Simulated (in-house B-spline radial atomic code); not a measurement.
# Bk¹⁹⁺: ionisation energy by several methods

Wanted: one ionisation energy, Bk¹⁹⁺ to configuration [Xe] 4f14 5d9, up the ladder of functionals.

Method: scalar-relativistic (X2C), several functionals, spin-polarised; spherical all-electron atom at the radial basis limit. Code: in-house B-spline radial atomic code version 1.

### 1 What is computed

```
element       : berkelium (Z = 97)
charge        : +19
electrons     : 78
configuration : [Xe] 4f14 5d10
nucleus       : Fermi, rms radius 5.815 fm
```

The outer shells:

[Xe] 4f14 5d10
```
[Xe] core
4f [↑↓][↑↓][↑↓][↑↓][↑↓][↑↓][↑↓]
5d [↑↓][↑↓][↑↓][↑↓][↑↓]
```

Where spins are not typed, each open shell is filled with up spins first.

### 2 BP86

The run's settings:

```ini
Z = 97
electrons = 78.0
configuration = [Xe] 4f14 5d10
hamiltonian = x2c
method = b88,p86
spin_polarised = True
nucleus = fermi
rms_radius = 5.815319278795736
mass_number = 247
atomic_mass = 247.070305889
speed_of_light = 137.035999084
```

The program writes no log. Results of the run, from its result record (rounded, main fields):

```text
status: converged
scf [iteration, energy, orbital gradient]:
  - [1, -31938.111204, 2.47]
  - [2, -31970.4935277, 1.09]
  - [3, -31981.4705578, 0.254]
  - [4, -31982.0123906, 0.0749]
  - [5, -31982.0425861, 0.0251]
  - [6, -31982.0490975, 0.00874]
  - [7, -31982.0496512, 9.39e-05]
  - [8, -31982.0496513, 2.71e-06]
  - [9, -31982.0496513, 7.02e-08]
energy [hartree]: {"total": -31982.0496513, "kinetic": 40421.1424262, "nuclear": -82583.1771255, "coulomb": 10705.6686002, "xc": -525.68355216}
orbitals [hartree, bohr; up spins, the down spins are equal]:
  - ["name", "occ", "eps", "<r>", "<r^2>", "<1/r>", "r_max"]
  - ["1s up", 1.0, -4845.1121, 0.011623, 0.00019747, 159.14, 0.0062511]
  - ["2s up", 1.0, -936.13994, 0.051751, 0.0032508, 38.422, 0.044197]
  - ["2p up", 3.0, -772.91459, 0.049052, 0.002971, 26.647, 0.037598]
  - ["3s up", 1.0, -251.32954, 0.13571, 0.02125, 13.413, 0.12638]
  - ["3p up", 3.0, -206.3545, 0.14052, 0.023041, 10.351, 0.1296]
  - ["3d up", 5.0, -167.24605, 0.12934, 0.019554, 9.2586, 0.10665]
  - ["4s up", 1.0, -76.601811, 0.29328, 0.097263, 5.6286, 0.28068]
  - ["4p up", 3.0, -61.804173, 0.31638, 0.11382, 4.5698, 0.30075]
  - ["4d up", 5.0, -47.078707, 0.32877, 0.12434, 4.0449, 0.30463]
  - ["5s up", 1.0, -28.061794, 0.592, 0.39119, 2.5379, 0.57146]
  - ["5p up", 3.0, -23.168391, 0.65616, 0.48158, 2.1181, 0.63056]
  - ["4f up", 7.0, -32.419462, 0.31957, 0.11869, 3.6943, 0.26118]
  - ["5d up", 5.0, -17.963234, 0.73475, 0.60718, 1.8181, 0.69714]
sum_r [bohr^k]: {"-1": 903.3284, "1": 25.54398, "2": 13.92709}
radius_at_0.001 [bohr]: 1.769
radius_enclosing [bohr]: {"0.5": 0.2585, "0.9": 0.7206, "0.99": 1.106}
slater [hartree]:
  F0(5p up,5p up): 1.3659
  F2(5p up,5p up): 0.73633
  F0(5p up,5p down): 1.3659
  F2(5p up,5p down): 0.73633
  F0(5p up,5d up): 1.285
  F2(5p up,5d up): 0.67815
  G1(5p up,5d up): 0.84957
  G3(5p up,5d up): 0.54021
  F0(5p up,5d down): 1.285
  F2(5p up,5d down): 0.67815
  F0(5p down,5p down): 1.3659
  F2(5p down,5p down): 0.73633
  F0(5p down,5d up): 1.285
  F2(5p down,5d up): 0.67815
  F0(5p down,5d down): 1.285
  F2(5p down,5d down): 0.67815
  G1(5p down,5d down): 0.84957
  G3(5p down,5d down): 0.54021
  F0(5d up,5d up): 1.2201
  F2(5d up,5d up): 0.65007
  F4(5d up,5d up): 0.44797
  F0(5d up,5d down): 1.2201
  F2(5d up,5d down): 0.65007
  F4(5d up,5d down): 0.44797
  F0(5d down,5d down): 1.2201
  F2(5d down,5d down): 0.65007
  F4(5d down,5d down): 0.44797
ionisation_energy [hartree]: 18.5073847
```

Wall time 0.49 s (1 thread, shared host).

The run also solves the next ion with the same method; the record keeps the difference, ionisation_energy. radius_at_0.001 is where the density falls to 0.001 electrons per bohr³.

Radial density 4πr²n(r) and radial functions P(r) = rR(r):

| r (bohr) | 4πr²n | 5p down | 5d down |
| --- | --- | --- | --- |
| 0.00125 | 62.02 | 0.0152 | 0.0001 |
| 0.00187 | 87.82 | 0.0263 | 0.0002 |
| 0.00280 | 117.2 | 0.0460 | 0.0007 |
| 0.00418 | 143.3 | 0.0797 | 0.0019 |
| 0.00625 | 155.0 | 0.1360 | 0.0052 |
| 0.00933 | 144.6 | 0.2224 | 0.0139 |
| 0.0139 | 125.4 | 0.3370 | 0.0363 |
| 0.0208 | 136.3 | 0.4479 | 0.0899 |
| 0.0311 | 182.8 | 0.4537 | 0.2017 |
| 0.0465 | 184.7 | 0.2030 | 0.3857 |
| 0.0694 | 152.2 | -0.3135 | 0.5636 |
| 0.104 | 186.5 | -0.6299 | 0.4736 |
| 0.155 | 139.8 | -0.0505 | -0.1260 |
| 0.231 | 128.9 | 0.8486 | -0.7773 |
| 0.346 | 106.5 | 0.2684 | -0.3637 |
| 0.516 | 46.85 | -1.2448 | 0.9368 |
| 0.771 | 31.54 | -1.2844 | 1.3427 |
| 1.15 | 4.434 | -0.3772 | 0.5890 |
| 1.72 | 0.05906 | -0.0267 | 0.0739 |
| 2.57 | 2.832e-05 | -0.0003 | 0.0017 |

On the record's full grid the radial density has clear maxima near r = 0.0063, 0.038, 0.10, 0.28 bohr.

X-ray form factor of the spherical density:

| sinθ/λ (1/Å) | f (electrons) |
| --- | --- |
| 0 | 78.000 |
| 0.1 | 76.987 |
| 0.2 | 74.102 |
| 0.3 | 69.765 |
| 0.4 | 64.544 |
| 0.6 | 53.662 |
| 0.8 | 44.513 |
| 1 | 37.726 |
| 1.4 | 28.433 |
| 1.8 | 21.782 |
| 2.5 | 15.234 |
| 4 | 9.754 |
| 6 | 5.574 |

### 3 M06-L

Settings: those of step 2 with these lines changed.

```diff
@@ -4,3 +4,3 @@
 hamiltonian = x2c
-method = b88,p86
+method = m06l
 spin_polarised = True
```

From the record:

```text
status: converged
warnings: ["restarted with heavier damping"]
scf [iteration, energy, orbital gradient]:
  - [1, -31976.8342416, 0.411]
  - [2, -31976.8724159, 0.0434]
  - [3, -31976.8879452, 0.008]
  - [4, -31976.8883289, 0.00327]
  - [5, -31976.8883654, 0.00255]
  - [6, -31976.8883827, 0.00199]
  - [7, -31976.8883928, 0.00156]
  - [8, -31976.8883982, 0.00123]
  - [9, -31976.8884022, 0.000969]
  - [10, -31976.888406, 0.00127]
  - [11, -31976.8884087, 0.00111]
  - [12, -31976.88841, 0.00081]
  - [13, -31976.8884105, 0.000495]
  - [14, -31976.8884107, 0.000355]
  - [15, -31976.8884108, 0.000259]
  - [16, -31976.8884109, 0.000203]
  - [17, -31976.888411, 0.000251]
  - [18, -31976.8884092, 0.00103]
  - [19, -31976.8884109, 0.000369]
  - [20, -31976.8884111, 0.0001]
  - [21, -31976.8884111, 3.23e-05]
  - [22, -31976.8884111, 6.48e-06]
  - [23, -31976.8884111, 5.85e-06]
  - [24, -31976.8884111, 1.27e-05]
  - [25, -31976.8884111, 1.06e-06]
  - [26, -31976.8884111, 1.04e-06]
  - [27, -31976.8884111, 1.04e-06]
  - [28, -31976.8884111, 1.05e-06]
  - [29, -31976.8884111, 1.06e-06]
  - [30, -31976.8884111, 1.14e-06]
  - [31, -31976.8884111, 1.32e-06]
  - [32, -31976.8884111, 2.34e-06]
  - [33, -31976.8884111, 2.56e-06]
  - [34, -31976.8884111, 2.46e-06]
  - [35, -31976.8884111, 4.13e-06]
  - [36, -31976.8884111, 5.83e-06]
  - [37, -31976.8884111, 1.37e-05]
  - [38, -31976.8884111, 1.79e-05]
  - [39, -31976.8884111, 4.71e-06]
  - [40, -31976.8884111, 5.53e-06]
  - [41, -31976.8884111, 1.44e-05]
  - [42, -31976.8884111, 1.77e-05]
  - [43, -31976.8884111, 6.86e-06]
  - [44, -31976.8884111, 1.4e-05]
  - [45, -31976.8884111, 2.19e-06]
  - "... 23 more rows left out ..."
energy [hartree]: {"total": -31976.8884111, "kinetic": 40400.635266, "nuclear": -82563.2609543, "coulomb": 10706.3377112, "xc": -520.600433979}
orbitals [hartree, bohr; up spins, the down spins are equal]:
  - ["name", "occ", "eps", "<r>"]
  - ["1s up", 1.0, -4848.4799, 0.011625]
  - ["2s up", 1.0, -938.4937, 0.051737]
  - ["2p up", 3.0, -774.55249, 0.049065]
  - ["3s up", 1.0, -252.66795, 0.13557]
  - ["3p up", 3.0, -207.30137, 0.14045]
  - ["3d up", 5.0, -167.85451, 0.1294]
  - ["4s up", 1.0, -77.338174, 0.29295]
  - ["4p up", 3.0, -62.355381, 0.31576]
  - ["4d up", 5.0, -47.394337, 0.32834]
  - ["5s up", 1.0, -28.236338, 0.59473]
  - ["5p up", 3.0, -23.336598, 0.65701]
  - ["4f up", 7.0, -32.544914, 0.31945]
  - ["5d up", 5.0, -18.037016, 0.7335]
sum_r [bohr^k]: {"-1": 903.0537, "1": 25.53169, "2": 13.90061}
ionisation_energy [hartree]: 18.56931
```

It took 4.2 s on 1 thread, shared host.

Meta-GGA runs start from a PBE run whose iterations are not counted.

### 4 LDA (PW92)

Settings: those of step 3 with these lines changed.

```diff
@@ -4,3 +4,3 @@
 hamiltonian = x2c
-method = m06l
+method = lda,pw
 spin_polarised = True
```

From the record:

```text
status: converged
scf [iteration, energy, orbital gradient]:
  - [1, -31916.4545327, 2.5]
  - [2, -31948.5882417, 1.1]
  - [3, -31959.7892571, 0.249]
  - [4, -31960.3268635, 0.0722]
  - [5, -31960.3564586, 0.0249]
  - [6, -31960.3627641, 0.00909]
  - [7, -31960.363368, 0.000113]
  - [8, -31960.363368, 3.5e-06]
  - [9, -31960.363368, 6.77e-08]
energy [hartree]: {"total": -31960.363368, "kinetic": 40368.2491073, "nuclear": -82528.0761714, "coulomb": 10703.2316161, "xc": -503.767920061}
orbitals [hartree, bohr; up spins, the down spins are equal]:
  - ["name", "occ", "eps", "<r>"]
  - ["1s up", 1.0, -4840.2369, 0.011635]
  - ["2s up", 1.0, -935.28483, 0.051793]
  - ["2p up", 3.0, -772.68135, 0.049067]
  - ["3s up", 1.0, -251.10028, 0.13582]
  - ["3p up", 3.0, -206.29789, 0.14058]
  - ["3d up", 5.0, -167.24844, 0.12936]
  - ["4s up", 1.0, -76.508048, 0.29351]
  - ["4p up", 3.0, -61.762525, 0.31662]
  - ["4d up", 5.0, -47.072106, 0.32894]
  - ["5s up", 1.0, -28.059079, 0.5917]
  - ["5p up", 3.0, -23.163055, 0.65607]
  - ["4f up", 7.0, -32.435119, 0.3196]
  - ["5d up", 5.0, -17.963367, 0.73524]
sum_r [bohr^k]: {"-1": 902.613, "1": 25.55286, "2": 13.94169}
ionisation_energy [hartree]: 18.5087377
```

It took 0.29 s on 1 thread, shared host.

### 5 OLYP

Settings: those of step 4 with these lines changed.

```diff
@@ -4,3 +4,3 @@
 hamiltonian = x2c
-method = lda,pw
+method = optx,lyp
 spin_polarised = True
```

From the record:

```text
status: converged
scf [iteration, energy, orbital gradient]:
  - [1, -31944.0891564, 2.48]
  - [2, -31977.006138, 1.11]
  - [3, -31988.1262882, 0.255]
  - [4, -31988.6743053, 0.075]
  - [5, -31988.7043409, 0.0255]
  - [6, -31988.710942, 0.0088]
  - [7, -31988.7114996, 0.000107]
  - [8, -31988.7114996, 7.35e-06]
  - [9, -31988.7114996, 1.9e-07]
energy [hartree]: {"total": -31988.7114996, "kinetic": 40426.1440367, "nuclear": -82594.9600162, "coulomb": 10712.6484278, "xc": -532.543948008}
orbitals [hartree, bohr; up spins, the down spins are equal]:
  - ["name", "occ", "eps", "<r>"]
  - ["1s up", 1.0, -4843.8956, 0.011625]
  - ["2s up", 1.0, -936.39209, 0.051756]
  - ["2p up", 3.0, -773.22233, 0.049057]
  - ["3s up", 1.0, -251.50272, 0.13571]
  - ["3p up", 3.0, -206.53903, 0.14052]
  - ["3d up", 5.0, -167.4852, 0.1293]
  - ["4s up", 1.0, -76.689941, 0.29321]
  - ["4p up", 3.0, -61.890023, 0.31631]
  - ["4d up", 5.0, -47.180365, 0.32856]
  - ["5s up", 1.0, -28.119385, 0.59157]
  - ["5p up", 3.0, -23.218981, 0.65542]
  - ["4f up", 7.0, -32.524986, 0.3192]
  - ["5d up", 5.0, -18.009164, 0.73344]
sum_r [bohr^k]: {"-1": 903.4397, "1": 25.51723, "2": 13.89363}
ionisation_energy [hartree]: 18.5527213
```

Wall time 0.31 s (1 thread, shared host).

### 6 Results

| method | rung | total energy (hartree) | ΔSCF (eV) | −ε highest (eV) | ΔSCF less tabulated (eV) |
| --- | --- | --- | --- | --- | --- |
| LDA (PW92) | LDA | -31960.3634 | 503.65 | 488.81 (5d up) | +6.65 |
| BP86 | GGA | -31982.0497 | 503.61 | 488.80 (5d up) | +6.61 |
| OLYP | GGA | -31988.7115 | 504.85 | 490.05 (5d up) | +7.85 |
| M06-L | meta-GGA | -31976.8884 | 505.30 | 490.81 (5d up) | +8.30 |

Against the tabulated ionisation energy, 497 ± 4 eV (tabulated theoretical; NIST Atomic Spectra Database), the best here is BP86 (+6.61 eV) and the worst M06-L (+8.30 eV, or 1.7 %). Mean absolute error by rung (exchange-only levels left out): LDA 6.65 eV, GGA 7.23 eV, meta-GGA 8.30 eV. All methods miss on the same side by much the same amount, which points to something that they share. Relativistic terms that these runs lack can be as large as the gaps between close methods, so the nearest may be so by luck. Spin-orbit coupling is left out. Open shells are averaged (over orientations, and over spins where the run is restricted), while tables refer to the lowest levels.

Members of this set that are not shown: 3 used exact exchange with fractional occupations of an open shell, which is unsound here.

What each method cost (CPU seconds, one thread, shared host; runs marked * also made radial tables):

| method | CPU time | miss (eV) |
| --- | --- | --- |
| LDA (PW92) | 0.29 s | +6.65 |
| OLYP | 0.31 s | +7.85 |
| BP86* | 0.49 s | +6.61 |
| M06-L | 4.2 s | +8.30 |
